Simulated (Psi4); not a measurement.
# RbLi (SMILES [Li][Rb]) at MP3/def2-QZVPP (density fitting, core potential, density fitting for correlation)

What is the energy change on altering one bond length of RbLi at MP3/def2-QZVPP (density fitting, core potential, density fitting for correlation)? The job is set up through a Python script.

The calculation is run with Psi4 1.11.

3 further runs of the same task are left out: 1 that didn't finish, 2 set aside as unsound or not needed.

### Step 1. The structure to begin with

The species is RbLi (2 atoms), meant as a singlet with charge 0. As SMILES, `[Li][Rb]`. The shape comes from GFN2-xTB, which is rough for such elements, and wasn't checked as a minimum.

Bond lengths: Li1–Rb2 3.150 Å.

### Step 2. The energy at MP3/def2-QZVPP (density fitting, core potential, density fitting for correlation)

File job.py:

```python
import psi4

psi4.set_memory(1600000000)
psi4.set_num_threads(1)
psi4.set_output_file('run.log', False)

m = psi4.geometry("""
0 1
Li     0.00000000     0.00000000     0.00000000
Rb     0.00000000     0.00000000     5.95333649
units bohr
""")

psi4.set_options(dict(scf_type='df', num_frozen_docc=0, mp_type='df'))

E = psi4.energy("mp3/def2-QZVPP")
print(f'total energy {E:.8f} hartree = {E * 27.211386:.5f} eV')
for k, v in sorted(psi4.core.scalar_variables().items()):
    print(f'{k:45s} {v:18.10f}')
```

The run is started by

```console
$ python job.py
```

run.log, shortened:

```text
[...]
    !!!  WARNING: ECP capability is in beta. Please check occupations closely.  !!!
[...]
  Running in c2v symmetry.
[...]
  Nuclear repulsion =    4.535271951342364
[...]
  Multiplicity = 1
[...]
  Nalpha       = 6
  Nbeta        = 6
[...]
    Number of basis functions: 98
[...]
   @DF-RHF iter   1:   -31.17049301693536   -5.89451e-01   3.46332e-03 ADIIS/DIIS
[...]
   @DF-RHF iter  10:   -31.22885394952516   -9.10205e-12   4.76545e-09 DIIS
[...]
    Orbital Energies [Eh]
    ---------------------
    Doubly Occupied:
       1A1    -2.441468     2A1    -1.576703     3A1    -0.809354
       1B2    -0.808574     1B1    -0.808574     4A1    -0.152359
[...]
  @DF-RHF Final Energy:   -31.22885394952516
   => Energetics <=
    Nuclear Repulsion Energy =              4.5352719513423638
    One-Electron Energy =                 -58.3341846026220594
    Two-Electron Energy =                  22.5700587017545296
    Total Energy =                        -31.2288539495251634
[...]
 Multipole Moments:
 ------------------------------------------------------------------------------------
     Multipole            Electronic (a.u.)      Nuclear  (a.u.)        Total (a.u.)
 ------------------------------------------------------------------------------------
 L = 1.  Multiply by 2.5417464519 to convert [e a0] to [Debye]
 Dipole X            :          0.0000000            0.0000000            0.0000000
 Dipole Y            :          0.0000000            0.0000000            0.0000000
 Dipole Z            :         14.2289483          -12.4076481            1.8213003
 Magnitude           :                                                    1.8213003
[...]
	DF-MP2 Total Energy (a.u.)         :   -31.44334963526788
[...]
	DF-MP3 Total Energy (a.u.)         :   -31.46392432094635
[...]
```

On the terminal:

```text
total energy -31.46392432 hartree = -856.17699 eV
CURRENT CORRELATION ENERGY                         -0.2350703714
CURRENT ENERGY                                    -31.4639243209
CURRENT REFERENCE ENERGY                          -31.2288539495
DD SOLVATION ENERGY                                 0.0000000000
HF KINETIC ENERGY                                  15.0702112653
HF POTENTIAL ENERGY                               -46.2990652148
HF TOTAL ENERGY                                   -31.2288539495
HF VIRIAL RATIO                                     3.0722240319
MP2 CORRELATION ENERGY                             -0.2144956857
MP2 DOUBLES ENERGY                                 -0.2144956857
MP2 SINGLES ENERGY                                  0.0000000000
MP2 TOTAL ENERGY                                  -31.4433496353
MP2.5 CORRELATION ENERGY                           -0.2247830286
MP2.5 DOUBLES ENERGY                               -0.2247830286
MP2.5 SINGLES ENERGY                                0.0000000000
MP2.5 TOTAL ENERGY                                -31.4536369781
MP3 CORRELATION ENERGY                             -0.2350703714
MP3 DOUBLES ENERGY                                 -0.2350703714
MP3 SINGLES ENERGY                                  0.0000000000
MP3 TOTAL ENERGY                                  -31.4639243209
NUCLEAR REPULSION ENERGY                            4.5352719513
ONE-ELECTRON ENERGY                               -58.3341846026
PCM POLARIZATION ENERGY                             0.0000000000
PE ENERGY                                           0.0000000000
SCF ITERATION ENERGY                              -31.2288539495
SCF ITERATIONS                                     10.0000000000
SCF TOTAL ENERGY                                  -31.2288539495
SCS(N)-MP2 CORRELATION ENERGY                      31.2288539495
SCS(N)-MP2 TOTAL ENERGY                             0.0000000000
SCS-MP2 CORRELATION ENERGY                         31.2288539495
SCS-MP2 TOTAL ENERGY                                0.0000000000
SOS-MP2 CORRELATION ENERGY                         31.2288539495
SOS-MP2 TOTAL ENERGY                                0.0000000000
TWO-ELECTRON ENERGY                                22.5700587018
```

Wall time 2.5 s (1 thread of INTEL XEON PLATINUM 8581C at 2.10GHz (Emerald Rapids), shared host); peak memory 0.27 GiB.

### Step 3. The distorted shape at the same level

File run.py:

```python
import psi4

psi4.set_memory(1600000000)
psi4.set_num_threads(1)
psi4.set_output_file('psi4.out', False)

geom = psi4.geometry("""
Li
Rb 1 5.3556
""")

psi4.set_options(dict(scf_type='df', num_frozen_docc=0, mp_type='df'))

energy_value = psi4.energy('mp3/def2-QZVPP', molecule=geom)
print(f'mp3/def2-QZVPP energy: {energy_value:.10f} Eh')
for k, v in sorted(psi4.core.scalar_variables().items()):
    print(f'{k:45s} {v:18.10f}')
```

The run is started by

```console
$ python run.py
```

psi4.out, shortened:

```text
[...]
    !!!  WARNING: ECP capability is in beta. Please check occupations closely.  !!!
[...]
  Running in c2v symmetry.
[...]
  Nuclear repulsion =    2.667821474361416
[...]
  Multiplicity = 1
[...]
  Nalpha       = 6
  Nbeta        = 6
[...]
    Number of basis functions: 98
[...]
   @DF-RHF iter   1:   -31.10061415027197   -5.79560e-01   3.60595e-03 ADIIS/DIIS
[...]
   @DF-RHF iter  10:   -31.21584716550042   -3.76446e-11   6.13644e-09 DIIS
[...]
    Orbital Energies [Eh]
    ---------------------
    Doubly Occupied:
       1A1    -2.458202     2A1    -1.603115     1B2    -0.835609
       1B1    -0.835609     3A1    -0.833774     4A1    -0.127294
[...]
  @DF-RHF Final Energy:   -31.21584716550042
   => Energetics <=
    Nuclear Repulsion Energy =              2.6678214743614159
    One-Electron Energy =                 -54.3801307218207555
    Two-Electron Energy =                  20.4964620819589136
    Total Energy =                        -31.2158471655004242
[...]
 Multipole Moments:
 ------------------------------------------------------------------------------------
     Multipole            Electronic (a.u.)      Nuclear  (a.u.)        Total (a.u.)
 ------------------------------------------------------------------------------------
 L = 1.  Multiply by 2.5417464519 to convert [e a0] to [Debye]
 Dipole X            :          0.0000000            0.0000000            0.0000000
 Dipole Y            :          0.0000000            0.0000000            0.0000000
 Dipole Z            :         24.0910890          -21.0928875            2.9982014
 Magnitude           :                                                    2.9982014
[...]
	DF-MP2 Total Energy (a.u.)         :   -31.42277450878145
[...]
	DF-MP3 Total Energy (a.u.)         :   -31.44408483547502
[...]
```

Standard output:

```text
mp3/def2-QZVPP energy: -31.4440848355 Eh
CURRENT CORRELATION ENERGY                         -0.2282376700
CURRENT ENERGY                                    -31.4440848355
CURRENT REFERENCE ENERGY                          -31.2158471655
DD SOLVATION ENERGY                                 0.0000000000
HF KINETIC ENERGY                                  14.9599295800
HF POTENTIAL ENERGY                               -46.1757767455
HF TOTAL ENERGY                                   -31.2158471655
HF VIRIAL RATIO                                     3.0866306221
MP2 CORRELATION ENERGY                             -0.2069273433
MP2 DOUBLES ENERGY                                 -0.2069273433
MP2 SINGLES ENERGY                                  0.0000000000
MP2 TOTAL ENERGY                                  -31.4227745088
MP2.5 CORRELATION ENERGY                           -0.2175825066
MP2.5 DOUBLES ENERGY                               -0.2175825066
MP2.5 SINGLES ENERGY                                0.0000000000
MP2.5 TOTAL ENERGY                                -31.4334296721
MP3 CORRELATION ENERGY                             -0.2282376700
MP3 DOUBLES ENERGY                                 -0.2282376700
MP3 SINGLES ENERGY                                  0.0000000000
MP3 TOTAL ENERGY                                  -31.4440848355
NUCLEAR REPULSION ENERGY                            2.6678214744
ONE-ELECTRON ENERGY                               -54.3801307218
PCM POLARIZATION ENERGY                             0.0000000000
PE ENERGY                                           0.0000000000
SCF ITERATION ENERGY                              -31.2158471655
SCF ITERATIONS                                     10.0000000000
SCF TOTAL ENERGY                                  -31.2158471655
SCS(N)-MP2 CORRELATION ENERGY                      31.2158471655
SCS(N)-MP2 TOTAL ENERGY                             0.0000000000
SCS-MP2 CORRELATION ENERGY                         31.2158471655
SCS-MP2 TOTAL ENERGY                                0.0000000000
SOS-MP2 CORRELATION ENERGY                         31.2158471655
SOS-MP2 TOTAL ENERGY                                0.0000000000
TWO-ELECTRON ENERGY                                20.4964620820
```

Wall time 2.7 s (1 thread of INTEL XEON PLATINUM 8581C at 2.10GHz (Emerald Rapids), shared host); peak memory 0.27 GiB.

### Step 4. Outcome

Level: MP3/def2-QZVPP (density fitting, core potential, density fitting for correlation).

| quantity | value |
| --- | --- |
| first shape: total energy | -31.46392 Eh |
| first shape: HOMO energy (Hartree–Fock orbitals) | -4.15 eV |
| first shape: LUMO energy (Hartree–Fock orbitals) | 0.01 eV |
| first shape: HOMO–LUMO gap (Hartree–Fock orbitals) | 4.16 eV |
| first shape: correlation energy | -235.1 mEh |
| distorted shape: total energy | -31.44408 Eh |
| distorted shape: HOMO energy (Hartree–Fock orbitals) | -3.46 eV |
| distorted shape: LUMO energy (Hartree–Fock orbitals) | -0.47 eV |
| distorted shape: HOMO–LUMO gap (Hartree–Fock orbitals) | 2.99 eV |
| distorted shape: correlation energy | -228.2 mEh |
| energy change with the Li1–Rb2 bond stretched from 3.150 to 5.356 Å | 0.540 eV |

One bond (distorted shape) is far stretched, which a spin-restricted single reference describes badly; perturbation theory on it can break down and give far too much correlation. With the Li1–Rb2 bond stretched from 3.150 to 5.356 Å the energy rises by 0.54 eV (52.1 kJ/mol). The first shape isn't relaxed at this level, so the change isn't measured from a minimum. A restricted reference can't describe the breaking bond well at this length.
